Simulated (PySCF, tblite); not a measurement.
# C₆H₁₁As: infrared bands, NMR shifts, spin-spin couplings and electronic excitations in gas and solvents, part 2 of 3

tblite 0.8.0 and PySCF 2.14.0. Atoms count from 0. The steps go on from the part before.

**6. Spin-spin couplings: B3LYP/pcSseg-1+pcJ-1**

The job: settings as JSON, then the geometry in Å.

```
{"job": {"kind": "j", "xc": "B3LYP", "basis": "pcJ-1"}, "charge": 0, "multiplicity": 1}
C      2.724506    -0.861163    -0.115405
C      1.723367     0.018890    -0.148920
C      0.286707    -0.283351     0.144724
C     -0.647926     0.032438    -1.028646
C     -2.079965    -0.199462    -0.569523
As    -2.214333     0.552346     1.264860
C     -0.221052     0.490877     1.373821
H      3.753524    -0.566959    -0.337662
H      2.549997    -1.912040     0.139321
H      1.939688     1.065259    -0.406773
H      0.198293    -1.364147     0.358755
H     -0.513349     1.088390    -1.324776
H     -0.389799    -0.582357    -1.907496
H     -2.304714    -1.275934    -0.500842
H     -2.833387     0.254206    -1.229329
H     -2.271098     2.003365     0.785803
H      0.164736     1.521626     1.376758
H      0.101666     0.015833     2.310911
```

With the program's defaults for keys left out, this is: B3LYP/pcJ-1 As:pcSseg-1 indirect spin-spin coupling, non-relativistic, gas phase.

Standard output:

```text
coarse grid: 65608 points
cycle   1  E = -2470.8661598465  dE = -2.635e-01  |g| = 8.539e-01  |ddm| = 3.550e+00
cycle   2  E = -2470.8180347044  dE =  4.813e-02  |g| = 8.395e-01  |ddm| = 1.020e+00
cycle   3  E = -2470.9313182980  dE = -1.133e-01  |g| = 1.943e-01  |ddm| = 7.899e-01
cycle   4  E = -2470.9403823260  dE = -9.064e-03  |g| = 6.746e-02  |ddm| = 2.411e-01
cycle   5  E = -2470.9414036621  dE = -1.021e-03  |g| = 2.021e-02  |ddm| = 6.142e-02
cycle   6  E = -2470.9415056053  dE = -1.019e-04  |g| = 5.277e-03  |ddm| = 1.874e-02
cycle   7  E = -2470.9415120702  dE = -6.465e-06  |g| = 1.118e-03  |ddm| = 5.495e-03
final grid: 139416 points
cycle   8  E = -2470.9414654446  dE =  1.615e-07  |g| = 1.545e-03  |ddm| = 4.239e-03
cycle   9  E = -2470.9414645348  dE =  9.098e-07  |g| = 2.491e-03  |ddm| = 4.307e-03
cycle  10  E = -2470.9414660712  dE = -1.536e-06  |g| = 3.541e-04  |ddm| = 2.434e-03
cycle  11  E = -2470.9414661047  dE = -3.353e-08  |g| = 5.570e-05  |ddm| = 3.470e-04
cycle  12  E = -2470.9414661052  dE = -4.948e-10  |g| = 5.106e-06  |ddm| = 4.140e-05
converged SCF energy = -2470.9414661052

Indirect spin-spin couplings (Hz)
  i      j    bonds     total        FC       PSO       DSO        SD
  0 C    1 C    1     76.814    86.677   -10.018     0.154         -
  0 C    2 C    2      0.877     1.208    -0.323    -0.008         -
  0 C    3 C    3      3.700     3.566     0.165    -0.031         -
  0 C    4 C    4      0.358     0.315     0.083    -0.040         -
  0 C    6 C    3      3.616     3.500     0.132    -0.016         -
  0 C    7 H    1    168.568   167.495     0.530     0.543         -
  0 C    8 H    1    164.134   163.036     0.508     0.589         -
  0 C    9 H    2      1.292     2.990    -1.233    -0.465         -
  0 C   10 H    3      6.539     6.835    -0.422     0.125         -
  0 C   11 H    4     -0.193    -0.228     0.235    -0.201         -
  0 C   12 H    4     -0.228    -0.232     0.023    -0.019         -
  0 C   14 H    5      0.227     0.234     0.228    -0.235         -
  0 C   17 H    4     -0.242    -0.261     0.026    -0.007         -
  1 C    2 C    1     45.303    46.672    -1.648     0.279         -
  1 C    3 C    2      0.174     0.284    -0.167     0.058         -
  1 C    4 C    3      6.230     6.219     0.043    -0.032         -
  1 C    6 C    2     -1.566    -1.432    -0.211     0.077         -
  1 C    7 H    2     -0.645     1.139    -1.310    -0.474         -
  1 C    8 H    2     -1.448     0.443    -1.452    -0.438         -
  1 C    9 H    1    157.973   156.897     0.170     0.906         -
  1 C   10 H    2     -3.063    -2.780    -0.328     0.045         -
  1 C   11 H    3      3.929     3.901    -0.176     0.204         -
  1 C   12 H    3      0.812     0.732    -0.051     0.131         -
  1 C   13 H    4     -0.260    -0.277     0.188    -0.171         -
  1 C   14 H    4      0.437     0.432     0.256    -0.250         -
  1 C   15 H    4     -0.190    -0.155     0.083    -0.118         -
  1 C   16 H    3      6.136     6.027    -0.191     0.300         -
  1 C   17 H    3      0.542     0.465     0.013     0.064         -
  2 C    3 C    1     36.135    36.601    -0.769     0.303         -
  2 C    4 C    2      3.246     3.435    -0.289     0.100         -
  2 C    6 C    1     33.126    33.471    -0.677     0.333         -
  2 C    7 H    3     11.945    11.988     0.322    -0.364         -
  2 C    8 H    3      7.467     7.548    -0.214     0.132         -
  2 C    9 H    2      4.901     4.959    -0.037    -0.021         -
  2 C   10 H    1    131.592   129.746     0.517     1.329         -
  2 C   11 H    2     -4.171    -4.284    -0.041     0.154         -
  2 C   12 H    2     -0.900    -0.953    -0.029     0.082         -
  2 C   13 H    3      0.759     0.700    -0.108     0.167         -
  2 C   14 H    3     11.032    11.008     0.342    -0.318         -
  2 C   15 H    3      0.101     0.272     0.039    -0.210         -
  2 C   16 H    2     -3.067    -3.258     0.031     0.159         -
  2 C   17 H    2     -1.689    -1.831     0.005     0.137         -
  3 C    4 C    1     34.637    35.148    -0.809     0.299         -
  3 C    6 C    2      3.012     3.169    -0.246     0.089         -
  3 C    7 H    4     -0.871    -0.914     0.245    -0.202         -
  3 C    8 H    4     -1.215    -1.246     0.107    -0.076         -
  3 C    9 H    3      2.953     2.880    -0.051     0.123         -
  3 C   10 H    2     -3.343    -3.392    -0.094     0.144         -
  3 C   11 H    1    132.303   130.442     0.754     1.107         -
  3 C   12 H    1    137.028   135.279     0.738     1.011         -
  3 C   13 H    2     -2.292    -2.404     0.046     0.066         -
  3 C   14 H    2     -1.575    -1.708     0.125     0.009         -
  3 C   15 H    3      0.672     0.691    -0.106     0.087         -
  3 C   16 H    3      0.070     0.026    -0.009     0.053         -
  3 C   17 H    3      7.914     7.902     0.352    -0.340         -
  4 C    6 C    2      1.090     1.068    -0.013     0.035         -
  4 C    7 H    5      0.440     0.416     0.221    -0.198         -
  4 C    9 H    4     -0.208    -0.258     0.203    -0.153         -
  4 C   10 H    3      2.254     2.126    -0.145     0.273         -
  4 C   11 H    2     -3.442    -3.589     0.004     0.143         -
  4 C   12 H    2     -1.624    -1.805     0.137     0.044         -
  4 C   13 H    1    139.586   137.381     0.978     1.227         -
  4 C   14 H    1    144.658   142.556     0.921     1.182         -
  4 C   15 H    2     -1.371    -1.294    -0.036    -0.041         -
  4 C   16 H    3      0.287     0.345     0.202    -0.260         -
  4 C   17 H    3      2.640     2.774     0.244    -0.378         -
  6 C    7 H    4     -1.104    -1.188     0.248    -0.164         -
  6 C    8 H    4     -1.377    -1.459     0.102    -0.020         -
  6 C    9 H    3      2.848     2.708    -0.030     0.169         -
  6 C   10 H    2     -2.614    -2.747    -0.094     0.227         -
  6 C   11 H    3      2.922     2.787    -0.086     0.220         -
  6 C   12 H    3     12.364    12.313     0.373    -0.322         -
  6 C   13 H    3     -0.476    -0.450     0.132    -0.158         -
  6 C   14 H    3      3.495     3.636     0.299    -0.440         -
  6 C   15 H    2     -1.286    -1.194    -0.048    -0.044         -
  6 C   16 H    1    140.345   138.224     0.852     1.268         -
  6 C   17 H    1    146.876   144.844     0.816     1.217         -
  7 H    8 H    2      2.271     2.010     3.641    -3.380         -
  7 H    9 H    3     11.203    11.588     0.070    -0.454         -
  7 H   17 H    5      0.173     0.103     0.669    -0.599         -
  8 H    9 H    3     17.922    18.375     2.603    -3.057         -
  8 H   10 H    4     -0.412    -0.592    -1.808     1.989         -
  8 H   15 H    6     -0.306     0.027     0.656    -0.989         -
  8 H   17 H    5      0.266     0.123    -0.147     0.291         -
  9 H   10 H    3     10.576    10.521     2.515    -2.459         -
  9 H   13 H    5      0.222     0.221     1.107    -1.107         -
  9 H   15 H    5      0.247     0.083    -0.033     0.197         -
  9 H   16 H    4      0.157    -0.257    -1.424     1.838         -
 10 H   11 H    3     14.118    13.943     2.446    -2.271         -
 10 H   12 H    3      5.182     4.976    -0.140     0.346         -
 10 H   13 H    4      0.233    -0.235    -1.349     1.817         -
 10 H   14 H    4     -0.169    -0.205     1.440    -1.404         -
 10 H   15 H    4     -1.495    -0.376     1.208    -2.327         -
 10 H   16 H    3     13.557    13.313     2.327    -2.083         -
 10 H   17 H    3      8.935     8.476    -0.514     0.973         -
 11 H   12 H    2    -13.587   -14.047     1.935    -1.475         -
 11 H   13 H    3     14.890    14.668     2.465    -2.244         -
 11 H   14 H    3      6.922     6.515    -0.085     0.492         -
 11 H   15 H    4      0.593    -0.241    -1.118     1.952         -
 11 H   16 H    4      0.182    -0.209    -0.921     1.312         -
 11 H   17 H    4     -0.338    -0.344     1.584    -1.577         -
 12 H   13 H    3      6.682     6.360    -0.015     0.337         -
 12 H   14 H    3      1.492     1.248     0.737    -0.494         -
 12 H   15 H    4     -0.516    -0.364     1.130    -1.282         -
 12 H   16 H    4     -0.535    -0.597     1.488    -1.426         -
 12 H   17 H    4      1.109     1.089     1.669    -1.650         -
 13 H   14 H    2    -13.520   -14.587     2.344    -1.277         -
 13 H   15 H    3     12.707    14.354     1.585    -3.232         -
 13 H   16 H    4     -0.890    -0.407     1.513    -1.996         -
 13 H   17 H    4     -0.506    -0.213     0.667    -0.959         -
 14 H   15 H    3      6.960     6.417    -0.447     0.990         -
 14 H   16 H    4     -0.354     0.098     0.991    -1.443         -
 14 H   17 H    4     -1.160    -0.453     1.584    -2.292         -
 15 H   16 H    3     13.989    13.041    -1.030     1.977         -
 15 H   17 H    3      6.031     7.283     1.251    -2.503         -
 16 H   17 H    2    -13.164   -14.229     2.180    -1.116         -
```

Run time: 3.8 min. Hardware: 1 thread of Arm Neoverse N1, shared host; peak memory 1.5 GiB.

A choice of the couplings up to four bonds, sorted by the number of bonds; isotopes 13C, 1H:

```tsv
pair	bonds	J (Hz)	Fermi contact (Hz)	dihedral (°)
C0–H7	1	168.6	167.5	–
C0–H8	1	164.1	163.0	–
C1–H9	1	158.0	156.9	–
C6–H17	1	146.9	144.8	–
C4–H14	1	144.7	142.6	–
C6–H16	1	140.3	138.2	–
C4–H13	1	139.6	137.4	–
C3–H12	1	137.0	135.3	–
C3–H11	1	132.3	130.4	–
H11–H12	2	-13.6	-14.0	–
H13–H14	2	-13.5	-14.6	–
H16–H17	2	-13.2	-14.2	–
C2–H9	2	4.9	5.0	–
C2–H11	2	-4.2	-4.3	–
C4–H11	2	-3.4	-3.6	–
C3–H10	2	-3.3	-3.4	–
C2–C4	2	3.2	3.4	–
C2–H16	2	-3.1	-3.3	–
H8–H9	3	17.9	18.4	180
H11–H13	3	14.9	14.7	166
H10–H11	3	14.1	13.9	-175
H15–H16	3	14.0	13.0	17
H10–H16	3	13.6	13.3	160
H13–H15	3	12.7	14.4	-165
C6–H12	3	12.4	12.3	-174
C2–H7	3	11.9	12.0	-180
H7–H9	3	11.2	11.6	0
H10–H15	4	-1.5	-0.4	–
C6–H8	4	-1.4	-1.5	–
C3–H8	4	-1.2	-1.2	–
H14–H17	4	-1.2	-0.5	–
H12–H17	4	1.1	1.1	–
C6–H7	4	-1.1	-1.2	–
```

The spin-dipole term was not solved, so all couplings lack that part.

The response was solved for the nuclei of C, H alone, so couplings that need other nuclei can be missing.

Quadrupole couplings from the field gradients of the same density:

```tsv
atom	isotope	eQq/h (MHz)	η
As5	75As	-203.3	0.08
```

Joined with the shifts from before (PBE0/pcSseg-1, unscaled), the couplings predict the line list below for 500 MHz. Couplings to quadrupolar nuclei are left out.

1H NMR δ 5.86 (dt, J = 17.9, 10.9 Hz, 1H), 5.38 (dd, J = 17.9, 2.3 Hz, 1H), 5.23 (dd, J = 11.2, 2.3 Hz, 1H), 3.41 (m, 1H), 1.99 (m, 1H), 1.91 (m, 1H), 1.84 (m, 1H), 1.54 (m, 1H), 1.53 (m, 1H), 1.35 (m, 1H), 1.27 (m, 1H).

**7. Ultraviolet spectrum: PBE0/def2-SVPD**

The job, as its differences from that of step 6:

```diff
@@ -1,2 +1,2 @@
-{"job": {"kind": "j", "xc": "B3LYP", "basis": "pcJ-1"}, "charge": 0, "multiplicity": 1}
+{"job": {"kind": "uv", "xc": "PBE0", "basis": "def2-SVPD", "ip": true, "dynamic": false}, "charge": 0, "multiplicity": 1}
 C      2.724506    -0.861163    -0.115405
```

Level: TDDFT PBE0/def2-SVPD, vertical, gas phase, core orbitals frozen in the response.

Standard output:

```text
coarse grid: 65608 points
cycle   1  E = -2470.0817739302  dE = -1.538e-01  |g| = 3.986e-01  |ddm| = 7.217e+00
cycle   2  E = -2470.0686654486  dE =  1.311e-02  |g| = 4.566e-01  |ddm| = 1.667e+00
cycle   3  E = -2470.1211014798  dE = -5.244e-02  |g| = 6.839e-02  |ddm| = 9.318e-01
cycle   4  E = -2470.1222746394  dE = -1.173e-03  |g| = 2.802e-02  |ddm| = 2.120e-01
cycle   5  E = -2470.1224598792  dE = -1.852e-04  |g| = 1.043e-02  |ddm| = 6.481e-02
cycle   6  E = -2470.1224874775  dE = -2.760e-05  |g| = 3.055e-03  |ddm| = 2.408e-02
cycle   7  E = -2470.1224898629  dE = -2.385e-06  |g| = 3.113e-04  |ddm| = 6.754e-03
final grid: 139416 points
cycle   8  E = -2470.1224986907  dE = -1.446e-07  |g| = 4.231e-04  |ddm| = 1.880e-02
cycle   9  E = -2470.1224986254  dE =  6.528e-08  |g| = 6.604e-04  |ddm| = 2.716e-03
cycle  10  E = -2470.1224987421  dE = -1.166e-07  |g| = 8.133e-05  |ddm| = 1.398e-03
cycle  11  E = -2470.1224987439  dE = -1.849e-09  |g| = 1.608e-05  |ddm| = 2.070e-04
cycle  12  E = -2470.1224987440  dE = -5.093e-11  |g| = 4.426e-06  |ddm| = 4.249e-05
converged SCF energy = -2470.1224987440

Static polarisability (au): isotropic 103.763, principal 86.293 93.354 131.643

Singlet excitations
state   eV       nm        f      main configurations
  1   5.9133    209.7   0.08983   H->L 0.70, H->L+1 0.22
  2   6.0270    205.7   0.05986   H->L+1 0.74, H->L 0.18
  3   6.4599    191.9   0.03748   H->L+2 0.87
  4   6.8781    180.3   0.03405   H->L+3 0.66, H-1->L+1 0.17
  5   6.9542    178.3   0.00567   H-1->L+1 0.71, H->L+3 0.17
  6   7.0046    177.0   0.16638   H-1->L 0.60, H-1->L+2 0.17, H->L+4 0.12
  7   7.0675    175.4   0.18197   H->L+5 0.83
  8   7.1852    172.6   0.11926   H->L+4 0.70, H-1->L 0.14
  9   7.3996    167.6   0.08430   H-1->L+3 0.32, H->L+6 0.22, H-1->L+2 0.20
 10   7.4665    166.1   0.07873   H-1->L+3 0.49, H-1->L+2 0.28, H-1->L+4 0.09

Triplet excitations (Tamm-Dancoff, eV): 4.3115 5.0484 5.1752 6.2621
Vertical ionisation energy (delta-SCF) = 8.5990 eV
```

It took 5.7 min on 1 thread of Arm Neoverse N1, shared host; peak memory 1.2 GiB.

The orbitals next to the gap, with their largest atomic shares:

```tsv
orbital	eV	atoms
HOMO−3	-8.90	As5 25 %, H15 19 %, C6 16 %
HOMO−2	-8.62	C4 27 %, As5 26 %, C6 16 %
HOMO−1	-7.54	C0 33 %, C1 30 %, As5 7 %
HOMO	-6.80	As5 57 %, C6 10 %, C4 8 %
LUMO	0.06	C0 27 %, C1 24 %, As5 15 %
LUMO+1	0.33	As5 35 %, H15 14 %, C4 10 %
LUMO+2	0.64	As5 27 %, C1 12 %, C6 10 %
```

With each of the 10 states as a Gaussian band of 0.4 eV half-width at 1/e, the curve within the window shown has maxima at 207 nm (ε 6,300), 175 nm (ε 23,000) L/(mol cm). Beyond the last state computed it falls off for lack of states. The curve at chosen wavelengths:

nm, ε (L/mol/cm) and a bar:
```
      160       4413 #####
      163       8429 ###########
      166      13440 #################
      169      18406 ########################
      172      21962 #############################
      175      22955 ##############################
      178      21108 ############################
      180      18672 ########################
      183      14248 ##################
      186      10112 #############
      189       7104 #########
      192       5427 #######
      195       4872 ######
      198       5060 ######
      201       5589 #######
      204       6097 #######
      207       6319 ########
      210       6122 #######
      213       5522 #######
      215       4955 ######
      218       3980 #####
      221       2995 ###
      224       2122 ##
      227       1422 #
      230        904 
      233        548
```

Leading natural transition orbitals of singlet state 7: the hole lies on As5 60 %; H15 10 %; C4, C6 about 7 % each; the particle on As5 33 %; H15 18 %; H13, H14, H17 about 7 % each.

Leading natural transition orbitals of singlet state 1: the hole lies on As5 59 %; H15 10 %; C6 9 %; the particle on As5 23 %; H15 13 %; C0, C1 about 10 % each.

Ground-state properties from the same run:

```tsv
property	computed
dipole moment (D)	1.02
polarisability (Å³)	15.38
HOMO–LUMO gap (eV)	6.86
−ε(HOMO) (eV)	6.80
```

**8. Nuclear shieldings: PBE/pcSseg-1**

The job, as its differences from that of step 7:

```diff
@@ -1,2 +1,2 @@
-{"job": {"kind": "uv", "xc": "PBE0", "basis": "def2-SVPD", "ip": true, "dynamic": false}, "charge": 0, "multiplicity": 1}
+{"job": {"kind": "nmr", "xc": "PBE", "basis": "pcSseg-1", "pop": false}, "charge": 0, "multiplicity": 1}
 C      2.724506    -0.861163    -0.115405
```

Method: GIAO PBE/pcSseg-1 NMR shielding, non-relativistic, gas phase.

Standard output:

```text
coarse grid: 65608 points
cycle   1  E = -2470.0644283659  dE = -3.548e-01  |g| = 1.035e+00  |ddm| = 3.943e+00
cycle   2  E = -2469.8337168586  dE =  2.307e-01  |g| = 1.318e+00  |ddm| = 1.685e+00
cycle   3  E = -2470.1551073403  dE = -3.214e-01  |g| = 3.543e-01  |ddm| = 1.510e+00
cycle   4  E = -2470.1875596174  dE = -3.245e-02  |g| = 1.308e-01  |ddm| = 4.854e-01
cycle   5  E = -2470.1910115435  dE = -3.452e-03  |g| = 5.983e-02  |ddm| = 1.422e-01
cycle   6  E = -2470.1919492128  dE = -9.377e-04  |g| = 1.458e-02  |ddm| = 5.722e-02
cycle   7  E = -2470.1920037365  dE = -5.452e-05  |g| = 2.426e-03  |ddm| = 1.738e-02
cycle   8  E = -2470.1920054638  dE = -1.727e-06  |g| = 7.787e-04  |ddm| = 4.366e-03
final grid: 139416 points
cycle   9  E = -2470.1919982431  dE =  7.980e-08  |g| = 1.235e-03  |ddm| = 4.318e-03
cycle  10  E = -2470.1919974341  dE =  8.090e-07  |g| = 2.185e-03  |ddm| = 3.587e-03
cycle  11  E = -2470.1919986001  dE = -1.166e-06  |g| = 2.458e-04  |ddm| = 2.377e-03
cycle  12  E = -2470.1919986162  dE = -1.614e-08  |g| = 5.117e-05  |ddm| = 3.138e-04
cycle  13  E = -2470.1919986167  dE = -5.357e-10  |g| = 2.073e-05  |ddm| = 5.383e-05
converged SCF energy = -2470.1919986167

GIAO shielding tensors (ppm)
atom      isotropic    diamagn.    paramagn.     s11        s22        s33       span
  0 C       60.863     252.826    -191.963    -45.704     79.747    148.545    194.249
  1 C       29.456     253.431    -223.975    -85.685     41.735    132.320    218.005
  2 C      123.207     247.007    -123.800     96.970    121.473    151.178     54.208
  3 C      134.360     247.285    -112.926    104.731    148.126    150.222     45.491
  4 C      151.709     248.049     -96.341    124.288    156.110    174.728     50.440
  5 As    1395.927    2873.227   -1477.300   1107.456   1509.829   1570.498    463.042
  6 C      151.067     247.102     -96.035    113.299    156.361    183.540     70.240
  7 H       26.040      27.936      -1.896     22.948     24.898     30.273      7.325
  8 H       25.878      31.213      -5.335     22.155     25.126     30.354      8.199
  9 H       25.337      31.323      -5.986     22.315     24.441     29.255      6.940
 10 H       29.186      33.785      -4.598     26.327     26.535     34.697      8.371
 11 H       29.856      31.802      -1.946     25.692     28.471     35.404      9.712
 12 H       29.070      30.667      -1.597     24.003     27.585     35.623     11.621
 13 H       29.757      29.742       0.015     24.204     27.644     37.424     13.221
 14 H       29.220      28.702       0.517     24.089     26.573     36.996     12.907
 15 H       27.701      29.164      -1.463     21.723     23.337     38.044     16.320
 16 H       29.542      30.751      -1.209     24.072     28.398     36.157     12.085
 17 H       29.622      29.994      -0.373     24.110     28.463     36.291     12.181
```

It took 73 s on 1 thread of Arm Neoverse N1, shared host; peak memory 1.1 GiB.

In short: δ C1 150.6, C0 119.2, C2 56.8, C3 45.7, H9 5.86, H8 5.32 ppm.

(Part 2 of 3 ends here.)
